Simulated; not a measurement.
# BaCuSi2O5 (element-swapped structure, charge +2): how the settings move a single-point run

How sensitive is a single-point run of BaCuSi2O5 (element-swapped structure, charge +2) to its settings? A reference run comes first, then four runs with altered input.

Method: reference: DFT PBE, plane waves, PAW, scalar-relativistic, no spin polarisation.

**1. The starting structure**

Symmetry: C2, No. 5, monoclinic system. Conventional cell: a = 6.952 Å, b = 9.824 Å, c = 4.257 Å, α = 90.00°, β = 96.14°, γ = 90.00°. Ba (site symmetry 2) has 10 O at 2.90 to 3.22 Å as nearest neighbours. Si (site symmetry 1) has 3 O at 1.44 to 1.53 Å as nearest neighbours. O (site symmetry 2) is surrounded by 2 Si at 1.53 Å. Around O (site symmetry 1) lie 1 Si at 1.44 Å. Around O (site symmetry 1) lie 1 Si at 1.46 Å and 1 Cu at 2.02 Å. Cu (site symmetry 2) has 4 O at 2.02 to 2.10 Å as nearest neighbours.

Structure file:

```xyz
9
Lattice="3.4758 4.9122 0.0000 3.4758 -4.9122 0.0000 0.4553 0.0000 -4.2322" Properties=species:S:1:pos:R:3 pbc="T T T"
Ba    0.0000    0.0000    0.0000
Si    4.9946   -1.8794   -2.5393
Si    2.4122   -1.8794   -1.6929
O     3.7034   -2.5740   -2.1161
O     2.5219    2.2390   -3.2038
O     4.8849    2.2390   -1.0284
O     5.2049   -0.4627   -2.2643
O     2.2019   -0.4627   -1.9680
Cu    3.7034    0.8822   -2.1161
```

**2. Reference**

Input file input.yaml:

```yaml
crystal:
  lattice:
    - [3.475758, 4.912155, 0.0]
    - [3.475758, -4.912155, 0.0]
    - [0.455284, 0.0, -4.232246]
  atoms:
    - { symbol: Ba, position: [0.0, 0.0, 0.0] }
    - { symbol: Si, position: [0.4879, 0.8705, 0.6] }
    - { symbol: Si, position: [0.1295, 0.5121, 0.4] }
    - { symbol: O, position: [0.238, 0.762, 0.5] }
    - { symbol: O, position: [0.5411, 0.0853, 0.757] }
    - { symbol: O, position: [0.9147, 0.4589, 0.243] }
    - { symbol: O, position: [0.6666, 0.7608, 0.535] }
    - { symbol: O, position: [0.2392, 0.3334, 0.465] }
    - { symbol: Cu, position: [0.5898, 0.4102, 0.5] }
  symmetry: { tolerance: 0.0003 }
kpoints:
  mp_grid: { grid: [3, 3, 4], shift: [0, 0, 0] }
magnetization:
  spin_polarized: false
scf:
  occupations: { method: fermi_dirac }
hamiltonian:
  pseudopotentials: { kind: paw }
  xc: pbe
total_charge: 2
basis:
  ecutwfc: 420
output:
  forces: true
  stress: true
  eigenvalues: true
```

The run is started by

```console
$ dft run input.yaml --threads 1 --pin off --max-ram 2560MiB --backend cpu --events-out ev --progress --plain --runs-dir out
```

Output, shortened:

```text
Warning: RAYON_NUM_THREADS=1 ignored (pool sized by the plan → 1); use --threads N
[...]
Pseudopotentials: kind: paw
Pseudopotential: Ba, paw, valence charge 10, recommended cutoff 420 eV (normal), Ba.paw
Pseudopotential: Si, paw, valence charge 4, recommended cutoff 420 eV (normal), Si.paw
Pseudopotential: O, paw, valence charge 6, recommended cutoff 420 eV (normal), O.paw
Pseudopotential: Cu, paw, valence charge 19, recommended cutoff 420 eV (normal), Cu.paw
Functional definition: PBE
[...]
Crystal: 9 atoms, lattice volume = 144.518 Å³
Basis set: ecut = 420 eV, 2803 PW (Γ), exchange–correlation on 90×90×60 points (8 copies of the dense FFT grid, shifted against one another)
Bands: 42, of which v1, the nominal top of the filled ones, is band 33 counted from 1 (32 counted from 0)
Symmetry: 2 space group operations
Space group: C2 (ITA 5), of the structure as read, at distance tolerance 1.6e-3 Å
k-points: 14 of 36 (time reversal used)
[...]
SCF iter   1: F=—  HF=-16706.767665 eV  |F-HF|=—  |Δ(HF+E_count)|=         —  Δρ=1.54e-1  dr2=2.65e1  ethr=1.77e-3  ⟨swp⟩=9.6  Hψ=3075  notcnv=0  defer=6
[...]
SCF iter  13: F=-16699.703327 eV  HF=-16699.703327 eV  |F-HF|=1.09e-8  |Δ(HF+E_count)|=   1.49e-8  Δρ=4.40e-6  dr2=2.38e-8  ethr=1.54e-10  ⟨swp⟩=13.1  Hψ=2994  notcnv=0
[...]
SCF converged after 13 iterations
Free energy (F): -16699.703327 eV
[...]
E sigma→0 (E₀):  -16699.632321 eV
Entropy (-TS):   -0.142012 eV (-15.779 meV/atom)
Fermi energy:    5.254497 eV
[...]
--- Forces (eV/Å), atoms counted from 1 ---
  atom   1  Ba     0.00000000    -0.13069148     0.00000000
  atom   2  Si    -1.37105095    -0.58468140     1.10267973
  atom   3  Si     1.37105095    -0.58468140    -1.10267973
  atom   4  O      0.00000000    -4.00293489     0.00000000
  atom   5  O      6.07659400    -5.13401538    -3.54027067
  atom   6  O     -6.07659400    -5.13401538     3.54027067
  atom   7  O      0.42826801     7.61703564     1.58186437
  atom   8  O     -0.42826801     7.61703564    -1.58186437
[...]
--- Stress (GPa, compression-positive) ---
       31.250567      -0.000000     -14.243295
       -0.000000      39.601356      -0.000000
      -14.243310      -0.000000      13.782930
  P = ⅓ Tr σ = 28.2116 GPa (282.116 kbar)
--- Band table (eV; the first three rows and the last of 14) ---
[...]
```

Wall time 16 s (1 thread of an Arm CPU, shared host); peak memory 0.4 GiB.

**3. Changing settings: lower_state_search standard, n_extra_bands 4**

input.yaml, as its differences from that of step 2:

```diff
@@ -22,2 +22,4 @@
   occupations: { method: fermi_dirac }
+  lower_state_search: standard
+  n_extra_bands: 4
 hamiltonian:
```

The run is started by

```console
$ dft run input.yaml --threads 1 --pin off --max-ram 2560MiB --backend cpu --events-out ev --progress --plain --runs-dir out
```

Output, shortened:

```text
Warning: RAYON_NUM_THREADS=1 ignored (pool sized by the plan → 1); use --threads N
scf.n_extra_bands = 4 over 33 filled bands (N_el = 65.0): the run solves 37 bands
[...]
[... 6 set-up lines as earlier in the session ...]
[...]
Crystal: 9 atoms, lattice volume = 144.518 Å³
Basis set: ecut = 420 eV, 2803 PW (Γ), exchange–correlation on 90×90×60 points (8 copies of the dense FFT grid, shifted against one another)
Bands: 37, of which v1, the nominal top of the filled ones, is band 33 counted from 1 (32 counted from 0)
[... 1 set-up line as earlier in the session ...]
[...]
SCF converged after 13 iterations
Free energy (F): -16699.703327 eV
[...]
E sigma→0 (E₀):  -16699.632321 eV
Entropy (-TS):   -0.142012 eV (-15.779 meV/atom)
Fermi energy:    5.254497 eV
[...]
--- Forces (eV/Å), atoms counted from 1 ---
  atom   1  Ba     0.00000000    -0.13069125     0.00000000
  atom   2  Si    -1.37105178    -0.58468042     1.10268046
  atom   3  Si     1.37105178    -0.58468042    -1.10268046
  atom   4  O      0.00000000    -4.00293403     0.00000000
  atom   5  O      6.07659434    -5.13401552    -3.54027082
  atom   6  O     -6.07659434    -5.13401552     3.54027082
  atom   7  O      0.42826768     7.61703451     1.58186424
  atom   8  O     -0.42826768     7.61703451    -1.58186424
[...]
--- Stress (GPa, compression-positive) ---
       31.250584      -0.000000     -14.243290
       -0.000000      39.601368      -0.000000
      -14.243305      -0.000000      13.782944
  P = ⅓ Tr σ = 28.2116 GPa (282.116 kbar)
--- Band table (eV; the first three rows and the last of 14) ---
[...]
```

Wall time 14 s (1 thread of an Arm CPU, shared host); peak memory 0.39 GiB.

The changed input (search for lower states and band count) leaves the energy the same to the digits printed.

**4. Changing settings: occupations.method cold, occupations.width 0.2**

input.yaml, as its differences from that of step 2:

```diff
@@ -21,3 +21,3 @@
 scf:
-  occupations: { method: fermi_dirac }
+  occupations: { method: cold, width: 0.2 }
 hamiltonian:
```

The run is started by

```console
$ dft run input.yaml --threads 1 --pin off --max-ram 2560MiB --backend cpu --events-out ev --progress --plain --runs-dir out
```

Output, shortened:

```text
Warning: RAYON_NUM_THREADS=1 ignored (pool sized by the plan → 1); use --threads N
[...]
[... 6 set-up lines as earlier in the session ...]
[...]
Crystal: 9 atoms, lattice volume = 144.518 Å³
Basis set: ecut = 420 eV, 2803 PW (Γ), exchange–correlation on 90×90×60 points (8 copies of the dense FFT grid, shifted against one another)
Bands: 42, of which v1, the nominal top of the filled ones, is band 33 counted from 1 (32 counted from 0)
[... 2 set-up lines as earlier in the session ...]
[...]
Free energy (F): -16699.631706 eV
[...]
E sigma→0 (E₀):  -16699.618516 eV
Entropy (-TS):   -0.039570 eV (-4.397 meV/atom)
Fermi energy:    5.275448 eV
[...]
--- Forces (eV/Å), atoms counted from 1 ---
  atom   1  Ba     0.00000000    -0.12902005     0.00000000
  atom   2  Si    -1.38306142    -0.59285992     1.11493160
  atom   3  Si     1.38306142    -0.59285992    -1.11493160
  atom   4  O      0.00000000    -4.00083800     0.00000000
  atom   5  O      6.09116230    -5.12979799    -3.52263458
  atom   6  O     -6.09116230    -5.12979799     3.52263458
  atom   7  O      0.40935334     7.63462838     1.58560851
  atom   8  O     -0.40935334     7.63462838    -1.58560851
[...]
--- Stress (GPa, compression-positive) ---
       31.174172      -0.000000     -14.265309
       -0.000000      39.533286      -0.000000
      -14.265365      -0.000000      13.744020
  P = ⅓ Tr σ = 28.1505 GPa (281.505 kbar)
--- Band table (eV; the first three rows and the last of 14) ---
[...]
```

Wall time 17 s (1 thread of an Arm CPU, shared host); peak memory 0.4 GiB.

Changing the smearing moves the energy by +1.5 meV/atom (σ→0 values). Cost: 14 SCF cycles against 13.

**5. A run with other settings**

input.yaml, as its differences from that of step 2:

```diff
@@ -17,3 +17,3 @@
 kpoints:
-  mp_grid: { grid: [3, 3, 4], shift: [0, 0, 0] }
+  mp_grid: { grid: [1, 1, 1], shift: [0, 0, 0] }
 magnetization:
@@ -22,2 +22,3 @@
   occupations: { method: fermi_dirac }
+  n_extra_bands: 32
 hamiltonian:
@@ -32 +33,2 @@
   eigenvalues: true
+accuracy: low
```

The run is started by

```console
$ dft run input.yaml --threads 1 --pin off --max-ram 2560MiB --backend cpu --events-out ev --progress --plain --runs-dir out
```

Output, shortened:

```text
Warning: RAYON_NUM_THREADS=1 ignored (pool sized by the plan → 1); use --threads N
scf.n_extra_bands = 32 over 33 filled bands (N_el = 65.0): the run solves 65 bands
[...]
[... 6 set-up lines as earlier in the session ...]
[...]
Crystal: 9 atoms, lattice volume = 144.518 Å³
Basis set: ecut = 420 eV, 2803 PW (Γ), exchange–correlation on 90×90×60 points (8 copies of the dense FFT grid, shifted against one another)
Bands: 65, of which v1, the nominal top of the filled ones, is band 33 counted from 1 (32 counted from 0)
[... 1 set-up line as earlier in the session ...]
[...]
SCF converged after 14 iterations
Free energy (F): -16698.239405 eV
[...]
E sigma→0 (E₀):  -16698.157309 eV
Entropy (-TS):   -0.164191 eV (-18.243 meV/atom)
Fermi energy:    5.050123 eV
[...]
--- Forces (eV/Å), atoms counted from 1 ---
  atom   1  Ba     0.00000000    -0.25014154     0.00000000
  atom   2  Si    -1.14864176    -0.65747571     0.95096292
  atom   3  Si     1.14864176    -0.65747571    -0.95096292
  atom   4  O      0.00000000    -3.69964885     0.00000000
  atom   5  O      5.48955297    -5.10730619    -3.46799100
  atom   6  O     -5.48955297    -5.10730619     3.46799100
  atom   7  O      0.82913931     7.48414612     1.88178243
  atom   8  O     -0.82913931     7.48414612    -1.88178243
[...]
--- Stress (GPa, compression-positive) ---
       28.247590      -0.000000     -14.726406
       -0.000000      38.637751      -0.000000
      -14.726445      -0.000000      23.269307
  P = ⅓ Tr σ = 30.0515 GPa (300.515 kbar)
--- Band table (eV) ---
[...]
```

It took 2.3 s on 1 thread of an Arm CPU, shared host; peak memory 0.35 GiB.

**6. Checking the result**

The program finished normally. Convergence says nothing about whether the input makes sense.

The suspect setting: kpoints.mp_grid.grid is [1, 1, 1]. One k-point can't sample the Brillouin zone of so small a cell.

To undo it: set kpoints.mp_grid.grid to [3, 3, 4].

Changing the k-point mesh, band count and accuracy level moves the energy by +162.7 meV/atom, and the pressure goes from 28.2 to 30.1 GPa and the largest force goes from 8.71 to 8.26 eV/Å. Cost: 14 SCF cycles against 13, 2.3 s against 16 s.

**7. Variant: mp_grid.grid [2, 2, 3], lower_state_search light**

input.yaml, as its differences from that of step 2:

```diff
@@ -17,3 +17,3 @@
 kpoints:
-  mp_grid: { grid: [3, 3, 4], shift: [0, 0, 0] }
+  mp_grid: { grid: [2, 2, 3], shift: [0, 0, 0] }
 magnetization:
@@ -22,2 +22,3 @@
   occupations: { method: fermi_dirac }
+  lower_state_search: light
 hamiltonian:
```

The run is started by

```console
$ dft run input.yaml --threads 1 --pin off --max-ram 2560MiB --backend cpu --events-out ev --progress --plain --runs-dir out
```

Output, shortened:

```text
Warning: RAYON_NUM_THREADS=1 ignored (pool sized by the plan → 1); use --threads N
[...]
[... 6 set-up lines as earlier in the session ...]
[...]
Crystal: 9 atoms, lattice volume = 144.518 Å³
Basis set: ecut = 420 eV, 2803 PW (Γ), exchange–correlation on 90×90×60 points (8 copies of the dense FFT grid, shifted against one another)
Bands: 42, of which v1, the nominal top of the filled ones, is band 33 counted from 1 (32 counted from 0)
[... 2 set-up lines as earlier in the session ...]
[...]
SCF converged after 12 iterations
Free energy (F): -16699.714137 eV
[...]
E sigma→0 (E₀):  -16699.647462 eV
Entropy (-TS):   -0.133349 eV (-14.817 meV/atom)
Fermi energy:    5.265353 eV
[...]
--- Forces (eV/Å), atoms counted from 1 ---
  atom   1  Ba    -0.00000000    -0.13058362     0.00000000
  atom   2  Si    -1.38091980    -0.59072871     1.10296315
  atom   3  Si     1.38091980    -0.59072871    -1.10296315
  atom   4  O      0.00000000    -3.99998610     0.00000000
  atom   5  O      6.09435385    -5.12070614    -3.52338772
  atom   6  O     -6.09435385    -5.12070614     3.52338772
  atom   7  O      0.41866558     7.62318733     1.56600541
  atom   8  O     -0.41866558     7.62318733    -1.56600541
[...]
--- Stress (GPa, compression-positive) ---
       31.226968      -0.000000     -14.267610
       -0.000000      39.603500      -0.000000
      -14.267675      -0.000000      13.743417
  P = ⅓ Tr σ = 28.1913 GPa (281.913 kbar)
--- Band table (eV; the first three rows and the last of 6) ---
[...]
```

Wall time 6.4 s (1 thread of an Arm CPU, shared host); peak memory 0.37 GiB.

Changing the k-point mesh and search for lower states moves the energy by -1.2 meV/atom. Cost: 12 SCF cycles against 13, 6.4 s against 16 s.

**8. All runs together**

```csv
run,ending,energy change,pressure (GPa),gap (eV),force (eV/Å),cycles,time
reference,converged,0,28.2,0.00,8.71,13,16 s
"1: lower_state_search standard, n_extra_bands 4",converged,0.0 meV/atom,28.2,0.00,8.71,13,14 s
"2: occupations.method cold, occupations.width 0.2",converged,+1.5 meV/atom (σ→0),28.2,0.00,8.71,14,17 s
"3: mp_grid.grid [1, 1, 1], n_extra_bands 32, accuracy low",converged,+162.7 meV/atom,30.1,0.00,8.26,14,2.3 s
"4: mp_grid.grid [2, 2, 3], lower_state_search light",converged,-1.2 meV/atom,28.2,0.00,8.71,12,6.4 s
```

Residual by cycle in the longest SCF loop of each run; runs are numbered as in the table. The quantity is the density residual dr2, in eV.

```csv
cycle,reference,run 1,run 2,run 3,run 4
1,26.5,26.5,26.3,27.6,26.5
2,23.5,23.6,11.2,135,22.1
3,0.696,0.695,2.07,10.2,0.736
5,0.0332,0.0334,0.0107,0.162,0.0363
6,0.0193,0.0194,0.00235,0.0447,0.0185
7,0.00455,0.0046,0.00102,0.0129,0.00445
8,3.8e-4,3.8e-4,3.5e-4,0.00318,3.0e-4
9,8.0e-6,8.1e-6,4.1e-5,5.6e-4,8.2e-6
10,2.1e-6,2.1e-6,1.8e-5,3.1e-4,2.0e-6
12,1.3e-7,1.3e-7,2.7e-7,3.1e-6,5.1e-8
13,2.4e-8,2.3e-8,3.1e-7,1.2e-6,-
14,-,-,4.1e-9,2.5e-8,-
```

**Reading.** Of the variants the dearest is «occupations.method cold, occupations.width 0.2» (17 s), the cheapest «mp_grid.grid [1, 1, 1], n_extra_bands 32, accuracy low» (2.3 s), on a shared host. The structure is not at rest: the sound run finds 28 GPa, so these are no properties of the relaxed crystal. 

The reference is no final answer either: it is run without spin, though an odd electron count or open d shells could carry moments; its mesh is coarse for a cell with so small a gap or none; the charged cell sits in a uniform background, which enters energy and pressure; the structure is made up and not relaxed.
